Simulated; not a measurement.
# An O vacancy in rocksalt MgO, 63 atoms, charge 0, part 2 of 3

PAW. The steps go on from the part before.

**3. Single point with HSE06**

in.yaml reads:

```yaml
crystal:
  lattice:
    - [8.428808, 0.000000, 0.000000]
    - [0.000000, 8.428808, 0.000000]
    - [0.000000, 0.000000, 8.428808]
  atoms:
    - { symbol: O, position: [0.250177, 0.000100, 0.999647] }
    - { symbol: O, position: [0.250170, 0.000040, 0.499612] }
    - { symbol: O, position: [0.250136, 0.500122, 0.999659] }
    - { symbol: O, position: [0.750142, 0.000090, 0.999616] }
    - { symbol: O, position: [0.750110, 0.000064, 0.499646] }
    - { symbol: O, position: [0.750169, 0.500048, 0.999620] }
    - { symbol: O, position: [0.750131, 0.500039, 0.499631] }
    - { symbol: O, position: [0.000135, 0.250029, 0.999676] }
    - { symbol: O, position: [0.999312, 0.249181, 0.499592] }
    - { symbol: O, position: [0.000116, 0.750114, 0.999597] }
    - { symbol: O, position: [0.999247, 0.750997, 0.499595] }
    - { symbol: O, position: [0.500191, 0.250055, 0.999616] }
    - { symbol: O, position: [0.501022, 0.249164, 0.499592] }
    - { symbol: O, position: [0.500176, 0.750053, 0.999574] }
    - { symbol: O, position: [0.500965, 0.750865, 0.499620] }
    - { symbol: O, position: [0.000121, 0.000051, 0.249606] }
    - { symbol: O, position: [0.000127, 0.000053, 0.749721] }
    - { symbol: O, position: [0.999299, 0.500056, 0.248757] }
    - { symbol: O, position: [0.999292, 0.500066, 0.750491] }
    - { symbol: O, position: [0.500176, 0.000053, 0.249569] }
    - { symbol: O, position: [0.500181, 0.000064, 0.749654] }
    - { symbol: O, position: [0.500978, 0.500106, 0.248742] }
    - { symbol: O, position: [0.501029, 0.500098, 0.750433] }
    - { symbol: O, position: [0.250161, 0.249269, 0.248797] }
    - { symbol: O, position: [0.250157, 0.249226, 0.750481] }
    - { symbol: O, position: [0.250131, 0.750952, 0.248739] }
    - { symbol: O, position: [0.250157, 0.750892, 0.750414] }
    - { symbol: O, position: [0.750133, 0.250043, 0.249606] }
    - { symbol: O, position: [0.750183, 0.250025, 0.749676] }
    - { symbol: O, position: [0.750129, 0.750079, 0.249603] }
    - { symbol: O, position: [0.750134, 0.750100, 0.749637] }
    - { symbol: Mg, position: [0.000023, 0.000053, 0.999647] }
    - { symbol: Mg, position: [0.999589, 0.999997, 0.499659] }
    - { symbol: Mg, position: [0.999691, 0.500005, 0.999793] }
    - { symbol: Mg, position: [0.998457, 0.500059, 0.499621] }
    - { symbol: Mg, position: [0.500223, 0.000108, 0.999647] }
    - { symbol: Mg, position: [0.500509, 0.000031, 0.499684] }
    - { symbol: Mg, position: [0.500567, 0.500067, 0.999656] }
    - { symbol: Mg, position: [0.501741, 0.500073, 0.499702] }
    - { symbol: Mg, position: [0.250123, 0.249583, 0.999699] }
    - { symbol: Mg, position: [0.250068, 0.248461, 0.499655] }
    - { symbol: Mg, position: [0.250057, 0.750516, 0.999587] }
    - { symbol: Mg, position: [0.250145, 0.751652, 0.499705] }
    - { symbol: Mg, position: [0.750092, 0.249944, 0.999736] }
    - { symbol: Mg, position: [0.750129, 0.249606, 0.499634] }
    - { symbol: Mg, position: [0.750132, 0.750088, 0.999626] }
    - { symbol: Mg, position: [0.750010, 0.750524, 0.499713] }
    - { symbol: Mg, position: [0.250134, 0.000077, 0.249199] }
    - { symbol: Mg, position: [0.250094, 0.000059, 0.750104] }
    - { symbol: Mg, position: [0.250154, 0.500186, 0.248132] }
    - { symbol: Mg, position: [0.250058, 0.500083, 0.751322] }
    - { symbol: Mg, position: [0.750092, 0.999993, 0.249606] }
    - { symbol: Mg, position: [0.750023, 0.000010, 0.749821] }
    - { symbol: Mg, position: [0.750129, 0.500093, 0.249234] }
    - { symbol: Mg, position: [0.750128, 0.499957, 0.750170] }
    - { symbol: Mg, position: [0.000144, 0.250070, 0.249686] }
    - { symbol: Mg, position: [0.000024, 0.249996, 0.749696] }
    - { symbol: Mg, position: [0.000162, 0.750145, 0.249709] }
    - { symbol: Mg, position: [0.000057, 0.750030, 0.749675] }
    - { symbol: Mg, position: [0.500123, 0.250047, 0.249699] }
    - { symbol: Mg, position: [0.500117, 0.249981, 0.749655] }
    - { symbol: Mg, position: [0.500135, 0.750131, 0.249573] }
    - { symbol: Mg, position: [0.500108, 0.749970, 0.749700] }
  symmetry: { detect: false }
kpoints:
  mp_grid: { grid: [1, 1, 1], shift: [0.25, 0.25, 0.25] }
hamiltonian:
  xc: hse06
scf:
  occupations: { method: fermi_dirac, width: 0.01 }
output:
  forces: true
  eigenvalues: true
  populations: true
  eigenstates: { kpoints: [[0.25, 0.25, 0.25]], e_range: [-6.0, 6.0], localisation: true }
```

Command:

```sh
dft run in.yaml --threads 8 --pin off --max-ram 118750MiB --runs-dir r --events-out ev --progress --plain --backend cuda --devices 0,
```

From the report of the run (the log itself wasn't saved):

| item | value |
| --- | --- |
| plane waves | 11753 |
| k points | 1 |
| bands | 316 |
| electrons | 506 |
| SCF iterations | 15 |
| outer exchange loops | 2 |
| free energy (eV) | -79247.5082 |
| E at zero smearing (eV) | -79247.5082 |
| Fermi energy (eV) | 12.041 |
| largest force (eV/Å) | 0.060 on atom 50 |

Wall time 16 s (1 × NVIDIA GB300 Max-Q with 8 threads of Arm Neoverse-V2, shared host); peak host memory 2.8 GiB.

Top filled level 9.916 eV, lowest empty level 14.166 eV: 4.25 eV apart at the single k point (¼, ¼, ¼).

Frontier states and how far they spread:

| level (eV) | spin | filling | atoms sharing it | main element | its share | largest atom |
| --- | --- | --- | --- | --- | --- | --- |
| 0.00 | both | 2.00 | 11.8 | Mg | 0.72 | Mg50 (0.11) |
| 4.25 | both | 0.00 | 56.9 | Mg | 0.52 | – |

The largest force by HSE06 is only 0.06 eV/Å (on Mg50), so the positions lie close to this level's own in this cell.

**4. The band**

in.yaml, as its differences from that of step 3:

```diff
@@ -73,9 +73,73 @@
 hamiltonian:
-  xc: hse06
+  xc: pbesol
 scf:
   occupations: { method: fermi_dirac, width: 0.01 }
-output:
-  forces: true
-  eigenvalues: true
-  populations: true
-  eigenstates: { kpoints: [[0.25, 0.25, 0.25]], e_range: [-6.0, 6.0], localisation: true }
+neb:
+  images: 5
+  f_tol: 0.06
+  max_iterations: 90
+  relax_end_points: true
+  final_atoms:
+    - { symbol: O, position: [0.250177, 0.000100, 0.999647] }
+    - { symbol: O, position: [0.250170, 0.000040, 0.499612] }
+    - { symbol: O, position: [0.250136, 0.500122, 0.999659] }
+    - { symbol: O, position: [0.750142, 0.000090, 0.999616] }
+    - { symbol: O, position: [0.750110, 0.000064, 0.499646] }
+    - { symbol: O, position: [0.750169, 0.500048, 0.999620] }
+    - { symbol: O, position: [0.750131, 0.500039, 0.499631] }
+    - { symbol: O, position: [0.000135, 0.250029, 0.999676] }
+    - { symbol: O, position: [0.999312, 0.249181, 0.499592] }
+    - { symbol: O, position: [0.000116, 0.750114, 0.999597] }
+    - { symbol: O, position: [0.999247, 0.750997, 0.499595] }
+    - { symbol: O, position: [0.500191, 0.250055, 0.999616] }
+    - { symbol: O, position: [0.501022, 0.249164, 0.499592] }
+    - { symbol: O, position: [0.500176, 0.750053, 0.999574] }
+    - { symbol: O, position: [0.500965, 0.750865, 0.499620] }
+    - { symbol: O, position: [0.000121, 0.000051, 0.249606] }
+    - { symbol: O, position: [0.000127, 0.000053, 0.749721] }
+    - { symbol: O, position: [0.999299, 0.500056, 0.248757] }
+    - { symbol: O, position: [1.250000, 0.500000, 0.500000] }
+    - { symbol: O, position: [0.500176, 0.000053, 0.249569] }
+    - { symbol: O, position: [0.500181, 0.000064, 0.749654] }
+    - { symbol: O, position: [0.500978, 0.500106, 0.248742] }
+    - { symbol: O, position: [0.501029, 0.500098, 0.750433] }
+    - { symbol: O, position: [0.250161, 0.249269, 0.248797] }
+    - { symbol: O, position: [0.250157, 0.249226, 0.750481] }
+    - { symbol: O, position: [0.250131, 0.750952, 0.248739] }
+    - { symbol: O, position: [0.250157, 0.750892, 0.750414] }
+    - { symbol: O, position: [0.750133, 0.250043, 0.249606] }
+    - { symbol: O, position: [0.750183, 0.250025, 0.749676] }
+    - { symbol: O, position: [0.750129, 0.750079, 0.249603] }
+    - { symbol: O, position: [0.750134, 0.750100, 0.749637] }
+    - { symbol: Mg, position: [0.000023, 0.000053, 0.999647] }
+    - { symbol: Mg, position: [0.999589, 0.999997, 0.499659] }
+    - { symbol: Mg, position: [0.999691, 0.500005, 0.999793] }
+    - { symbol: Mg, position: [0.998457, 0.500059, 0.499621] }
+    - { symbol: Mg, position: [0.500223, 0.000108, 0.999647] }
+    - { symbol: Mg, position: [0.500509, 0.000031, 0.499684] }
+    - { symbol: Mg, position: [0.500567, 0.500067, 0.999656] }
+    - { symbol: Mg, position: [0.501741, 0.500073, 0.499702] }
+    - { symbol: Mg, position: [0.250123, 0.249583, 0.999699] }
+    - { symbol: Mg, position: [0.250068, 0.248461, 0.499655] }
+    - { symbol: Mg, position: [0.250057, 0.750516, 0.999587] }
+    - { symbol: Mg, position: [0.250145, 0.751652, 0.499705] }
+    - { symbol: Mg, position: [0.750092, 0.249944, 0.999736] }
+    - { symbol: Mg, position: [0.750129, 0.249606, 0.499634] }
+    - { symbol: Mg, position: [0.750132, 0.750088, 0.999626] }
+    - { symbol: Mg, position: [0.750010, 0.750524, 0.499713] }
+    - { symbol: Mg, position: [0.250134, 0.000077, 0.249199] }
+    - { symbol: Mg, position: [0.250094, 0.000059, 0.750104] }
+    - { symbol: Mg, position: [0.250154, 0.500186, 0.248132] }
+    - { symbol: Mg, position: [0.250058, 0.500083, 0.751322] }
+    - { symbol: Mg, position: [0.750092, 0.999993, 0.249606] }
+    - { symbol: Mg, position: [0.750023, 0.000010, 0.749821] }
+    - { symbol: Mg, position: [0.750129, 0.500093, 0.249234] }
+    - { symbol: Mg, position: [0.750128, 0.499957, 0.750170] }
+    - { symbol: Mg, position: [0.000144, 0.250070, 0.249686] }
+    - { symbol: Mg, position: [0.000024, 0.249996, 0.749696] }
+    - { symbol: Mg, position: [0.000162, 0.750145, 0.249709] }
+    - { symbol: Mg, position: [0.000057, 0.750030, 0.749675] }
+    - { symbol: Mg, position: [0.500123, 0.250047, 0.249699] }
+    - { symbol: Mg, position: [0.500117, 0.249981, 0.749655] }
+    - { symbol: Mg, position: [0.500135, 0.750131, 0.249573] }
+    - { symbol: Mg, position: [0.500108, 0.749970, 0.749700] }
```

Command:

```sh
dft run in.yaml --threads 8 --pin off --max-ram 118750MiB --runs-dir r --events-out ev --progress --plain --backend cuda --devices 0,
```

Output:

```text
Pseudopotentials: kind: paw
Functional definition: PBEsol
  exchange = pbesol_x
  correlation = pbesol_c
parallel-image band execution: 3 concurrent image workers
NEB image 0
Crystal: 63 atoms, lattice volume = 598.823 Å³
Basis set: ecut = 420 eV, 11753 PW (Γ), exchange–correlation on 120×120×120 points (8 copies of the dense FFT grid, shifted against one another)
Bands: 316, of which v1, the nominal top of the filled ones, is band 253 counted from 1 (252 counted from 0)
Symmetry: 1 space group operations
k-points: 1
Non-local potential: O, projectors of the file, l = 0: 2, l = 1: 2, l = 2: 1
Non-local potential: Mg, projectors of the file, l = 0: 3, l = 1: 2, l = 2: 1
PAW form: soft (Blöchl's): semilocal exchange-correlation on the pseudo side does not see the compensation charge
PAW frozen core: O, regenerated for the run's functional, and the local potential with it (the file was generated under x = pbe(κ = 0.804, μ = 0.2195149727645171), c = pbe(β = 0.06672455060314922))
PAW frozen core: Mg, regenerated for the run's functional, and the local potential with it (the file was generated under x = pbe(κ = 0.804, μ = 0.2195149727645171), c = pbe(β = 0.06672455060314922))
PAW one-centre angular grid: O, 110 points (default); XC on 64 Gauss nodes
PAW one-centre angular grid: Mg, 110 points (default); XC on 64 Gauss nodes
Initial density: superposition of atomic densities (neutral atoms: chi_scale 0, normalization atom), corrected by the library's trained network
Initial wavefunctions: pseudopotential atomic-orbital guess
Functional: x = pbesol(κ = 0.804, μ = 0.12345679012345678), c = pbesol(β = 0.046)
SCF iter   1: F=—  HF=-78663.145544 eV  |F-HF|=—  |Δ(HF+E_count)|=         —  Δρ=1.49e-2  dr2=1.08e0  ethr=1.77e-3  ⟨swp⟩=6.0  Hψ=1351  notcnv=0  defer=9
preconditioner: auto → Resta (q_TF=auto, 2.653 Å⁻¹)  ε∞=3.4  [insulator: Δε(μ)=3.220 eV  Ē_g=15.468 eV  σ=0.010 eV  W_gap=1.00  n_scr=178 (ndim 8)  ℏωp=24.0 eV  f_vac=0.000  D(μ)=0.00/eV (n_scr^D=0)  ε∞_Penn≈3.4]
SCF iter   2: F=—  HF=-78662.860873 eV  |F-HF|=—  |Δ(HF+E_count)|=   2.85e-1  Δρ=4.80e-3  dr2=1.41e-1  ethr=2.13e-4  ⟨swp⟩=2.0  Hψ=403  notcnv=0  defer=59
[... 4 lines of SCF cycles left out ...]
SCF iter   7: F=—  HF=-78662.817992 eV  |F-HF|=—  |Δ(HF+E_count)|=   6.60e-7  Δρ=6.07e-6  dr2=1.68e-7  ethr=8.41e-10  ⟨swp⟩=2.0  Hψ=381  notcnv=0  defer=59
SCF iter   8: F=-78662.817992 eV  HF=-78662.817992 eV  |F-HF|=2.08e-9  |Δ(HF+E_count)|=   5.91e-8  Δρ=1.07e-6  dr2=5.56e-9  ethr=1.98e-11  ⟨swp⟩=4.0  Hψ=856  notcnv=0
SCF 1 converged in 8 iterations: F = -78662.817992 eV  dr2 = 5.56e-9
NSCF: frozen V_eff on 1 k-points
NEB image 6
[... 3 lines left out ...]
[... 4 lines of SCF cycles left out ...]
[... 2 lines left out ...]
SCF 2 converged in 8 iterations: F = -78662.797213 eV  dr2 = 6.12e-9
NSCF: frozen V_eff on 1 k-points
NEB end point (image 0): max|allowed force component| = 2.994e-2 eV/Å (the criterion of neb.relax_end_points is 1.200e-2)
NEB end point (image 6): max|allowed force component| = 1.774e-1 eV/Å (the criterion of neb.relax_end_points is 1.200e-2)
NEB image 0, for its relaxation
[... 2 lines left out ...]
[... from here the SCF cycle lines were not kept, up to the last twenty ...]
[... 1 line left out ...]
NEB image 0, for its relaxation
[... 1 line left out ...]
NEB image 0, for its relaxation
[... 1 line left out ...]
NEB image 0
[... 1 line left out ...]
NSCF: frozen V_eff on 1 k-points
NEB end point (image 0): relaxed in 18 SCF iterations, 0.000445 eV lower, largest move of an atom 0.003 Å; not tested for a saddle point
NEB image 6, for its relaxation
[... 1 line left out ...]
NEB image 6, for its relaxation
[... 1 line left out ...]
NEB image 6, for its relaxation
[... 1 line left out ...]
NEB image 6
[... 1 line left out ...]
NSCF: frozen V_eff on 1 k-points
NEB end point (image 6): relaxed in 18 SCF iterations, 0.021215 eV lower, largest move of an atom 0.020 Å; not tested for a saddle point
NEB image 1
[... 1 line left out ...]
NEB image 2
[... 1 line left out ...]
NEB image 3
[... 1 line left out ...]
[... 7 lines left out ...]
NEB iter   7: max|band force component| = 3.006e-2 eV/Å  barrier→ = 4.2704 eV  barrier← = 4.2704 eV  CI = image 3  Δτ_max = 0.0000 Å  (290 SCF iters)
SCF converged after 6 iterations
Free energy (F): -78658.548038 eV
Harris-Foulkes:  -78658.548038 eV  (|F-HF|=5.97e-10)
Internal energy: -78658.548038 eV  (E = F + TS)
E sigma→0 (E₀):  -78658.548038 eV
Fermi energy:    11.911604 eV
--- Per-component energies (eV) ---
  E_band       = -9422.672966
  E_kinetic    = 7987.473484
  E_local      = -51776.218353  (includes V_loc(G=0)·N_el)
  E_nonlocal   = 4554.187434
  E_hartree    = 17962.191419
  E_xc         = -3252.250849
  E_vxc        = -4190.913713  (∫ρ·V_xc dr)
  E_paw        = -13704.728265  (= ΣΔE_a)
  E_vpaw       = -1921.663013  (= ΣTr[D̂ρ^β])
  E_aug_tail   = 0.077748  (compensation charges beyond the density's cutoff)
  E_ewald      = -40432.258174
  E_core_change = 2.977518  (= ΣΔE_core)
  E_smearing   = -0.000000  (= −TS)
  E_closure    = 0.000000  (closes the sum)
  Σ components = -78658.548038   (vs F -78658.548038, Δ=0.00e0)
--- Forces (eV/Å), atoms counted from 1 ---
  atom   1  O     -0.00033446    -0.00002511    -0.00224920
  atom   2  O      0.00176958    -0.00000046    -0.00176535
[... 8 atoms left out ...]
  atom  11  O     -0.00255749    -0.00054149    -0.00254193
[... 10 atoms left out ...]
  atom  22  O     -0.00044078    -0.00000139     0.00044876
  atom  23  O     -0.00252677     0.00009146     0.00018884
[... 1 atom left out ...]
  atom  25  O      0.00254550     0.00051849     0.00256800
[... 7 atoms left out ...]
  atom  33  Mg     0.00396023    -0.00008079     0.00400703
  atom  34  Mg    -0.00069138    -0.00002140     0.00388162
  atom  35  Mg     0.01250163    -0.00004280     0.01224885
[... 3 atoms left out ...]
  atom  39  Mg     0.00351800    -0.00001901    -0.00074564
[... 1 atom left out ...]
  atom  41  Mg    -0.00189449     0.00125533     0.00219473
[... 1 atom left out ...]
  atom  43  Mg    -0.00218655    -0.00125119     0.00189841
[... 5 atoms left out ...]
  atom  49  Mg    -0.00399670     0.00008965    -0.00396123
  atom  50  Mg     0.00075009     0.00002188    -0.00352345
  atom  51  Mg    -0.01225560     0.00009406    -0.01251321
[... 3 atoms left out ...]
  atom  55  Mg    -0.00388453     0.00001664     0.00068973
[... 8 atoms left out ...]
  max |Σ_I F_I| component: 2.04e-5 eV/Å
--- Band table (eV) ---
[... 1 line left out ...]
--- NEB band (7 images, 7 band iterations, 499 SCF iterations, 36 more in tests of the images' electronic states and relaxations of end points) ---
  forward barrier  = 4.270399 eV
  backward barrier = 4.270390 eV
  lagrangian_above_aufbau_ev (what the smearing adds, to first order; not taken off the barriers): saddle image -0.000000 eV, end points -0.000000 and -0.000000 eV
  climbing image's point = a first-order saddle point (lowest curvatures found: -10.42 and 0.92 eV/Å²)
  energies are F+E_penalty+E_count in eV, relative to image 0
  image     s (Å)  Δ vs image 0  max|band force component| (eV/Å)
      0    0.0000      0.000000                                 —
      1    0.5505      0.858300                          1.512e-2
      2    1.1010      2.921894                          2.974e-2
  *   3    1.6515      4.270399                          1.246e-2
      4    2.2023      2.921197                          3.006e-2
      5    2.7530      0.857102                          1.520e-2
      6    3.3037      0.000010                                 —
  saddle-point geometry (image 3):
  cell:  # Å, volume = 598.8230 Å³
    - [8.428808, 0.0, 0.0]
    - [0.0, 8.428808, 0.0]
    - [0.0, 0.0, 8.428808]
  atoms:
    - { symbol: O, position: [0.2511449458203802, -2.7739257747512962e-5, 1.0036431151672032] }
    - { symbol: O, position: [0.2485898063921184, 5.819687598526106e-5, 0.5011862448725167] }
[... 19 atoms left out ...]
    - { symbol: O, position: [0.5003818017885847, 0.5000579549952754, 0.24939432046981086] }
    - { symbol: O, position: [0.5065285256591294, 0.5000427294951346, 0.7525544555567745] }
[... 1 atom left out ...]
    - { symbol: O, position: [0.257449202984492, 0.24365370577673828, 0.756965305229377] }
[... 9 atoms left out ...]
    - { symbol: Mg, position: [0.9739638034226895, 0.5001584584357082, 0.4734799735439041] }
[... 3 atoms left out ...]
    - { symbol: Mg, position: [0.5042836119024545, 0.5001279763210956, 0.4985634088389845] }
[... 1 atom left out ...]
    - { symbol: Mg, position: [0.24289181249646602, 0.2568878247876194, 0.5069045649855777] }
[... 1 atom left out ...]
    - { symbol: Mg, position: [0.2428704266760955, 0.743226345120958, 0.5068853502776125] }
[... 6 atoms left out ...]
    - { symbol: Mg, position: [0.25121271527463324, 0.49998819036302267, 0.2454925828666532] }
    - { symbol: Mg, position: [0.2762963855726185, 0.499954590505224, 0.775812528615938] }
[... 12 atoms left out; the next input holds them all, rounded ...]
```

Wall time 26 s (1 × NVIDIA GB300 Max-Q with 8 threads of Arm Neoverse-V2, shared host); peak host memory 2.1 GiB.

The converged band, image by image:

| image | path (Å) | energy (eV) | O19: x | y | z (Å) |
| --- | --- | --- | --- | --- | --- |
| 0 | 0.00 | 0.000 | 8.424 | 4.215 | 6.324 |
| 1 | 0.55 | 0.858 | 8.739 | 4.215 | 6.010 |
| 2 | 1.10 | 2.922 | 9.105 | 4.215 | 5.644 |
| 3 | 1.65 | 4.270 | 9.483 | 4.215 | 5.265 |
| 4 | 2.20 | 2.921 | 9.863 | 4.215 | 4.886 |
| 5 | 2.75 | 0.857 | 10.228 | 4.215 | 4.520 |
| 6 | 3.30 | 0.000 | 10.543 | 4.215 | 4.205 |

At the highest image the nearest atoms to O19 are Mg51 at 1.80 Å, Mg35 at 1.80 Å, Mg57 at 2.48 Å, Mg59 at 2.48 Å, Mg41 at 2.48 Å.

The barrier read from these images is 4.27 eV, at the single k point (¼, ¼, ¼) in a cell of 63 atoms.

[end of part 2 of 3]
